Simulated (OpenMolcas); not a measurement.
# Ag³⁺ among point charges: CASSCF and CASPT2 levels and susceptibility

Aim: the splitting of the states of Ag³⁺ in the field of 6 point charges, its lowest levels with spin-orbit coupling and its magnetic susceptibility.

The numbers are computed with OpenMolcas 26.06 (state-averaged CASSCF and CASPT2, spin-orbit coupling by RASSI with atomic mean-field integrals), except any that are marked as measured or tabulated.

### 1 Starting point

* Species: Ag³⁺ (silver, Z = 47, 44 electrons)
* Basis: ANO-RCC-VDZP [6s5p3d1f], 43 functions
* Scalar Hamiltonian: DKH2, point nucleus
* Inactive shells: 1s 2s 2p 3s 3p 3d 4s 4p
* Active space: 8 electrons in 5 orbitals (4d)
* Some configurations of this space: 4d8
* Orbitals: optimised for each spin and parity, averaged over all roots

Outer shells as boxes (Hund's rule):

4d8
```
4d [↑↓][↑↓][↑↓][↑ ][↑ ]
```

The ion sits among 6 point charges of -1.7 e arranged as a trigonal prism (D3h), 2.22 Å from the ion, with a polar angle of 52.0° against the regular 49.1°.

The work runs as a chain of OpenMolcas steps in one folder; each step below is one input file. Labels, J, g values, rates, χT and fits are worked out afterwards by a script from the matrices that RASSI stores.

### 2 GATEWAY and SEWARD: basis and integrals

File a.inp:

```
&GATEWAY
Coord
1

Ag 0.0 0.0 0.0
Basis=ANO-RCC-VDZP
Group=NoSym
NoMove
AngMom=0.0 0.0 0.0
AMFI
XField
6 Angstrom 0
1.750481 0.000000 1.365364 -1.700000
-0.875240 1.515961 1.365364 -1.700000
-0.875240 -1.515961 1.365364 -1.700000
1.750481 0.000000 -1.365364 -1.700000
-0.875240 1.515961 -1.365364 -1.700000
-0.875240 -1.515961 -1.365364 -1.700000
&SEWARD
```

Run with:

```
> OMP_NUM_THREADS=1 MOLCAS_MEM=1689 MOLCAS_PROJECT=a pymolcas a.inp > a.log
```

Output:

```text
Basis set label: AG.ANO-RCC...6S5P3D1F.

      Electronic valence basis set:
      ------------------
      Associated Effective Charge  47.000000 au
      Associated Actual Charge     47.000000 au
      Nuclear Model: Point charge

      Shell  nPrim  nBasis  Cartesian Spherical Contaminant
         s      21       6        X
         p      18       5        X
         d      13       3                 X
         f       6       1                 X
                  Relativistic Douglas-Kroll-Hess integrals:
                    - DKH order of Hamiltonian: 2
                    - DKH order of Properties : 0
                  Atomic mean-field integrals
```

### 3 Reference wave functions, triplets, 10 roots

File a.inp:

```
&RASSCF
FileOrb=start.orb
Symmetry=1
Spin=3
nActEl=8 0 0
Inactive=18
Ras2=5
CIRoot=10 10 1
SDav=10
CIMx=300
Iter=120 100
PrWF=0.3
OrbListing=Nothing
MaxOrb=0
>>> COPY $Project.JobIph JOB001
```

start.orb holds the contracted functions of the basis, ordered by shell, or the orbitals of the step before.

Output:

```text
Wave function specifications:
      -----------------------------

      Number of closed shell electrons          36
      Number of electrons in active shells       8
      Max number of holes in RAS1 space          0
      Max nr of electrons in RAS3 space          0
      Number of inactive orbitals               18
      Number of active orbitals                  5
      Number of secondary orbitals              20
      Spin quantum number                      1.0
      State symmetry                             1
Orbital specifications:
      -----------------------

      Symmetry species                           1
                                                 a
      Frozen orbitals                            0
      Inactive orbitals                         18
      Active orbitals                            5
      RAS1 orbitals                              0
      RAS2 orbitals                              5
      RAS3 orbitals                              0
      Secondary orbitals                        20
      Deleted orbitals                           0
      Number of basis functions                 43
      Number of CSFs                            10
      Number of root(s) required                10
      Iter CI   SX   CI       RASSCF       Energy    max ROT     max BLB   max BLB  Level Ln srch  Step   QN
          iter iter root      energy       change     param      element    value   shift minimum  type update
 Nr of preliminary CI iterations:   1
      Total energies have been shifted. Add                -5000.00 au
        1   1    7    0  -316.67376395    0.00E+00   1.26E-01*  20  33 1  4.96E-01*  0.00   0.00    SX    NO
        2   1    7    0  -316.90155970   -2.28E-01*  4.46E-02   16  29 1  2.07E-01*  0.00   0.00    SX    NO
        3   1    7    0  -316.92612601   -2.46E-02*  2.55E-02   20  33 1  8.56E-02*  0.00   0.00    SX    NO
        4   1    7    0  -316.93265200   -6.53E-03*  1.39E-02   16  29 1  4.78E-02*  0.00   0.00    SX    NO
        5   1    6    0  -316.93452316   -1.87E-03*  4.83E-03   18  31 1 -2.59E-02*  0.00   0.64    QN   YES
        6   1    5    0  -316.93535861   -8.35E-04*  1.46E-04   20  33 1  7.08E-04*  0.00   1.03    QN   YES
        7   1    5    0  -316.93535925   -6.36E-07* -3.20E-05   21  24 1  4.11E-05   0.00   1.03    QN   YES
        8   1    4    0  -316.93535925   -6.45E-09  -1.22E-05   21  24 1  1.17E-05   0.00   1.33    QN   YES
      Convergence after  8 iterations
        9   1    4    0  -316.93535925   -4.91E-10  -1.22E-05   21  24 1  5.06E-07   0.00   1.33    QN   YES
      Natural orbitals and occupation numbers for root  1
      sym 1:   1.892558   1.107442   2.000000   1.107442   1.892558
      Natural orbitals and occupation numbers for root  2
      sym 1:   1.283111   1.716889   1.716889   1.283111   2.000000
      Natural orbitals and occupation numbers for root  3
      sym 1:   1.716894   1.283106   1.283106   1.716894   2.000000
::    RASSCF root number  1 Total energy:  -5316.96761313
::    RASSCF root number  2 Total energy:  -5316.95932699
::    RASSCF root number  3 Total energy:  -5316.95932699
::    RASSCF root number  4 Total energy:  -5316.95730006
::    RASSCF root number  5 Total energy:  -5316.95728253
::    RASSCF root number  6 Total energy:  -5316.94740738
::    RASSCF root number  7 Total energy:  -5316.94740738
::    RASSCF root number  8 Total energy:  -5316.89025067
::    RASSCF root number  9 Total energy:  -5316.89025064
::    RASSCF root number 10 Total energy:  -5316.87742677
```

### 4 Reference wave functions, singlets, 15 roots

File a.inp:

```
&RASSCF
FileOrb=start.orb
Symmetry=1
Spin=1
nActEl=8 0 0
Inactive=18
Ras2=5
CIRoot=15 15 1
SDav=15
CIMx=300
Iter=120 100
PrWF=0.3
OrbListing=Nothing
MaxOrb=0
>>> COPY $Project.JobIph JOB002
```

Output:

```text
Wave function specifications:
      -----------------------------

      Number of closed shell electrons          36
      Number of electrons in active shells       8
      Max number of holes in RAS1 space          0
      Max nr of electrons in RAS3 space          0
      Number of inactive orbitals               18
      Number of active orbitals                  5
      Number of secondary orbitals              20
      Spin quantum number                      0.0
      State symmetry                             1
Orbital specifications:
      -----------------------

      Symmetry species                           1
                                                 a
      Frozen orbitals                            0
      Inactive orbitals                         18
      Active orbitals                            5
      RAS1 orbitals                              0
      RAS2 orbitals                              5
      RAS3 orbitals                              0
      Secondary orbitals                        20
      Deleted orbitals                           0
      Number of basis functions                 43
      Number of CSFs                            15
      Number of root(s) required                15
      Iter CI   SX   CI       RASSCF       Energy    max ROT     max BLB   max BLB  Level Ln srch  Step   QN
          iter iter root      energy       change     param      element    value   shift minimum  type update
 Nr of preliminary CI iterations:   1
      Total energies have been shifted. Add                -5000.00 au
        1   1    6    0  -316.86480594    0.00E+00  -2.24E-03   22  35 1 -7.38E-03*  0.00   0.00    SX    NO
        2   1    6    0  -316.86486518   -5.92E-05*  8.49E-04   18  31 1 -4.00E-03*  0.00   0.00    SX    NO
        3   1    6    0  -316.86487461   -9.43E-06*  5.29E-04   22  35 1 -1.75E-03*  0.00   0.00    SX    NO
        4   1    5    0  -316.86487740   -2.79E-06*  2.87E-04   18  31 1 -1.02E-03*  0.00   0.00    SX    NO
        5   1    5    0  -316.86487827   -8.65E-07*  1.03E-04   17  30 1  5.58E-04*  0.00   0.64    QN   YES
        6   1    3    0  -316.86487866   -3.91E-07*  5.65E-07   18  28 1  1.09E-06   0.00   1.00    QN   YES
        7   1    2    0  -316.86487866   -1.64E-11   2.42E-07   21  24 1  2.45E-07   0.00   1.02    QN   YES
      Convergence after  7 iterations
        8   1    2    0  -316.86487866    2.73E-12   2.42E-07   23  29 1  3.66E-08   0.00   1.02    QN   YES
      Natural orbitals and occupation numbers for root  1
      sym 1:   1.999999   1.244982   1.755370   1.244985   1.754663
      Natural orbitals and occupation numbers for root  2
      sym 1:   2.000000   1.244983   1.755018   1.244983   1.755015
      Natural orbitals and occupation numbers for root  3
      sym 1:   1.405142   1.594858   2.000000   1.405142   1.594858
::    RASSCF root number  1 Total energy:  -5316.90128748
::    RASSCF root number  2 Total energy:  -5316.90128748
::    RASSCF root number  3 Total energy:  -5316.89770735
::    RASSCF root number  4 Total energy:  -5316.89770735
::    RASSCF root number  5 Total energy:  -5316.89069367
::    RASSCF root number  6 Total energy:  -5316.86821995
::    RASSCF root number  7 Total energy:  -5316.86821992
::    RASSCF root number  8 Total energy:  -5316.86776642
::    RASSCF root number  9 Total energy:  -5316.86427121
::    RASSCF root number 10 Total energy:  -5316.86420340
::    RASSCF root number 11 Total energy:  -5316.86411610
::    RASSCF root number 12 Total energy:  -5316.86411609
::    RASSCF root number 13 Total energy:  -5316.85023156
::    RASSCF root number 14 Total energy:  -5316.85023156
::    RASSCF root number 15 Total energy:  -5316.72312031
```

### 5 RASSI: spin-orbit coupling between the states

File a.inp:

```
&RASSI
NrOfJobIphs=2 10 15
1 2 3 4 5 6 7 8 9 10
1 2 3 4 5 6 7 8 9 10 11 12 13 14 15
IphNames
JOB001
JOB002
EJob
SpinOrbit
DIPRint=1.0
SOCoupling=1000.0
Subsets=2
Property=9
'ANGMOM' 1 'ANGMOM' 2 'ANGMOM' 3 'MLTPL  1' 1 'MLTPL  1' 2 'MLTPL  1' 3
'AMFI' 1 'AMFI' 2 'AMFI' 3
SOProperty=3
'ANGMOM' 1 'ANGMOM' 2 'ANGMOM' 3
```

Run with:

```
> OMP_NUM_THREADS=1 MOLCAS_MEM=1689 MOLCAS_PROJECT=a pymolcas a.inp > a.log
```

Output:

```text
SPIN-FREE ENERGIES:
  (Shifted by EMIN (a.u.) =      -5316.9676131344)

 SF State       Relative EMIN(au)   Rel lowest level(eV)    D:o, cm**(-1)      L_eff

     1             0.0000000000        0.0000000000              0.0000         3.0
     2             0.0082861446        0.2254774824           1818.5985         3.0
     3             0.0082861476        0.2254775616           1818.5992         3.0
     4             0.0103130720        0.2806329856           2263.4577         3.0
     5             0.0103306073        0.2811101443           2267.3062         3.0
     6             0.0202057556        0.5498266200           4434.6508         3.0
     7             0.0202057583        0.5498266928           4434.6513         3.0
    11             0.0663256526        1.8048129506          14556.7982         2.3
    12             0.0663256533        1.8048129689          14556.7983         2.3
    13             0.0699057797        1.9022331726          15342.5452         2.0
    14             0.0699057852        1.9022333231          15342.5464         2.0
    15             0.0769194678        2.0930853480          16881.8718         2.1
     8             0.0773624606        2.1051397966          16979.0975         1.0
     9             0.0773624935        2.1051406919          16979.1047         1.0
    10             0.0901863596        2.4540958657          19793.6180         1.1
    16             0.0993931795        2.7046261963          21814.2814         4.0
    17             0.0993932160        2.7046271897          21814.2894         4.0
    18             0.0998467119        2.7169674439          21913.8203         3.9
    19             0.1033419205        2.8120769155          22680.9299         4.0
    20             0.1034097339        2.8139222113          22695.8132         4.0
    21             0.1034970378        2.8162978709          22714.9742         3.8
    22             0.1034970400        2.8162979296          22714.9747         3.8
    23             0.1173815778        3.1941154515          25762.2785         4.0
    24             0.1173815778        3.1941154515          25762.2785         4.0
    25             0.2444928219        6.6529886103          53659.9720         0.1
     Dipole printing threshold changed to   1.00000000E+00

++ Dipole transition strengths (spin-free states):
   -----------------------------------------------
     for osc. strength at least  1.00000000E+00

  ( Max oscillator strength is only    3.5697541189394369E-006 )
--
Eigenvalues of complex Hamiltonian:
   -----------------------------------
  (Shifted by EMIN (a.u.) =      -5316.9676131344)

 SO State       Relative EMIN(au)   Rel lowest level(eV)    D:o, cm**(-1)     J-value

     1            -0.0115744358        0.0000000000              0.0000         4.0
     2            -0.0096507578        0.0523459456            422.1985         3.8
     3            -0.0096507549        0.0523460243            422.1992         3.8
     4            -0.0042352733        0.1997087870           1610.7600         1.6
     5            -0.0042352733        0.1997087874           1610.7600         1.6
     6            -0.0026841958        0.2419157543           1951.1821         3.5
     7            -0.0026841947        0.2419157848           1951.1824         3.5
     8             0.0018829295        0.3661935654           2953.5503         2.8
     9             0.0018912797        0.3664207875           2955.3830         2.8
    10             0.0115304842        0.6287169020           5070.9438         2.7
    11             0.0115304847        0.6287169160           5070.9439         2.7
    12             0.0128413140        0.6643864003           5358.6377         3.0
    13             0.0174147684        0.7888364320           6362.3949         2.3
    14             0.0174147690        0.7888364503           6362.3950         2.3
    15             0.0186470931        0.8223696973           6632.8589         1.5
    16             0.0186556805        0.8226033726           6634.7436         1.5
    17             0.0202626678        0.8663317237           6987.4366         2.0
    18             0.0271642724        1.0541339519           8502.1637         1.3
    19             0.0271642740        1.0541339948           8502.1641         1.3
    20             0.0295647083        1.1194531414           9028.9985         2.0
    21             0.0295647092        1.1194531648           9028.9987         2.0
    22             0.0603012998        1.9558384052          15774.9006         1.2
    23             0.0603013003        1.9558384166          15774.9007         1.2
    24             0.0638470390        2.0523228825          16553.1004         1.8
    25             0.0638470532        2.0523232689          16553.1035         1.8
    26             0.0659742094        2.1102061373          17019.9603         2.0
    27             0.0819527831        2.5450052794          20526.8519         1.0
    28             0.0831291395        2.5770155677          20785.0323         1.6
    29             0.0831291399        2.5770155776          20785.0324         1.6
    30             0.0852018946        2.6334181061          21239.9494         1.3
    31             0.0852019146        2.6334186509          21239.9538         1.3
    32             0.0865467453        2.6700133577          21535.1100         0.8
    33             0.0935993773        2.8619252532          23082.9839         1.5
    34             0.0935993789        2.8619252944          23082.9842         1.5
    35             0.0958586523        2.9234032572          23578.8374         2.3
    36             0.1003924107        3.0467731087          24573.8824         3.8
    37             0.1003924459        3.0467740667          24573.8901         3.8
    38             0.1014130472        3.0745460415          24797.8862         3.7
    39             0.1041858505        3.1499978624          25406.4462         2.9
    40             0.1042530662        3.1518268970          25421.1983         2.9
    41             0.1053771724        3.1824153847          25667.9111         3.2
Weights of the five most important spin-orbit-free states for each spin-orbit state.

 SO State  Total energy (au)           Spin-free states, spin, and weights
 -------------------------------------------------------------------------------------------------------
    1        -0.011574       1 1.0  0.6823    2 1.0  0.1552    3 1.0  0.1552   18 0.0  0.0066   15 0.0  0.0005
    2        -0.009651       1 1.0  0.5950    2 1.0  0.3676    7 1.0  0.0150    6 1.0  0.0150   16 0.0  0.0065
    3        -0.009651       1 1.0  0.5950    3 1.0  0.3676    6 1.0  0.0150    7 1.0  0.0150   17 0.0  0.0065
    4        -0.004235       4 1.0  0.4976    5 1.0  0.4966   23 0.0  0.0058    3 1.0  0.0000    2 1.0  0.0000
    5        -0.004235       4 1.0  0.4976    5 1.0  0.4966   24 0.0  0.0058    2 1.0  0.0000    3 1.0  0.0000
    6        -0.002684       3 1.0  0.3753    2 1.0  0.3753    6 1.0  0.2125    5 1.0  0.0134    4 1.0  0.0131
    7        -0.002684       2 1.0  0.3753    3 1.0  0.3753    7 1.0  0.2125    5 1.0  0.0134    4 1.0  0.0131
    8         0.001883       4 1.0  0.5053    7 1.0  0.2436    6 1.0  0.2436   20 0.0  0.0075    3 1.0  0.0000
    9         0.001891       5 1.0  0.5048    6 1.0  0.2439    7 1.0  0.2439   19 0.0  0.0075    2 1.0  0.0000
   10         0.011530       3 1.0  0.4812    1 1.0  0.3859    7 1.0  0.0583    6 1.0  0.0583   13 0.0  0.0140
   11         0.011530       2 1.0  0.4812    1 1.0  0.3859    6 1.0  0.0583    7 1.0  0.0583   14 0.0  0.0140
   12         0.012841       2 1.0  0.5000    3 1.0  0.5000    9 1.0  0.0000    8 1.0  0.0000    4 1.0  0.0000
```

These steps: 5.5 s of run time, 1 thread, shared host.

States without spin-orbit coupling:

| state | degeneracy | E (cm-1) | free-ion L (%) |
| --- | --- | --- | --- |
| 3A2 | 1 | 0 | F (98) |
| 3E | 2 | 1819 | F (100) |
| 3A1 | 1 | 2263 | F (100) |
| 3A2 | 1 | 2267 | F (100) |
| 3E | 2 | 4435 | F (100) |
| 1E | 2 | 14557 | D (89) |
| 1E | 2 | 15343 | D (100) |
| 1A1 | 1 | 16882 | D (97) |
| 3E | 2 | 16979 | P (100) |
| 3A2 | 1 | 19794 | P (98) |
| 1E | 2 | 21814 | G (100) |
| 1A1 | 1 | 21914 | G (97) |
| 1A1 | 1 | 22681 | G (100) |
| 1A2 | 1 | 22696 | G (100) |
| 1E | 2 | 22715 | G (89) |
| 1E | 2 | 25762 | G (100) |
| 1A1 | 1 | 53660 | S (99) |

With spin-orbit coupling:

```
E (cm-1)  Degeneracy  Label  2S+1               g
     0.0           1     A1     3                
   422.2           2      E     3  0.00 0.00 3.13
    1611           2      E     3  0.00 0.00 9.99
    1951           2      E     3  0.00 0.00 5.45
    2954           1     A2     3                
    2955           1     A1     3                
    5071           2      E     3  0.00 0.00 2.54
    5359           1     A2     3                
    6362           2      E     3  0.00 0.00 3.18
    6633           1     A2     3                
    6635           1     A1     3                
    6987           1     A1     3                
    8502           2      E     3  0.00 0.00 3.53
    9029           2      E     3  0.00 0.00 0.45
   15775           2      E     3  0.00 0.00 4.79
   16553           2      E     3  0.00 0.00 2.10
   17020           1     A1     3                
   20527           1     A2     3                
   20785           2      E     3  0.00 0.00 4.99
   21240           2      E     3  0.00 0.00 2.04
   21535           1     A1     3                
   23083           2      E     3  0.00 0.00 3.68
   23579           1     A1     3                
   24574           2      E     1  0.00 0.00 2.04
```

Labels of spin-orbit levels are those of the rotation subgroup (D3 for D3h). Principal g values are given for doublets only; a zero marks a field direction without first-order Zeeman splitting.

Powder χT (cm³ K/mol): 0.02 at 2 K, 0.06 at 5 K, 0.12 at 10 K, 0.25 at 20 K, 0.62 at 50 K, 1.24 at 100 K, 1.79 at 150 K, 2.22 at 200 K, 2.52 at 250 K, 2.73 at 300 K.

Orbitals of the lowest block (energies include the constant potential of the surroundings):

| shell | space | energy (hartree) | mean occupation | ⟨r²⟩ (bohr²) |
| --- | --- | --- | --- | --- |
| 1s | inactive | -940.9897 | 2.000 | 0.00127 |
| 2s | inactive | -140.8877 | 2.000 | 0.0213 |
| 2p | inactive | -126.1122 | 6.000 | 0.0169 |
| 3s | inactive | -26.3975 | 2.000 | 0.154 |
| 3p | inactive | -21.4060 | 6.000 | 0.155 |
| 3d | inactive | -13.5103 | 10.000 | 0.142 |
| 4s | inactive | -3.2898 | 2.000 | 0.948 |
| 4p | inactive | -1.7383 | 6.000 | 1.12 |
| 4d | RAS2 |  | 8.000 | 1.94 |

(Continued in part 2 of 2.)

Time and hardware: of two timed runs behind this, the shorter took 2.6 s of wall time and the longer 5.5 s, on one thread (processor not recorded).
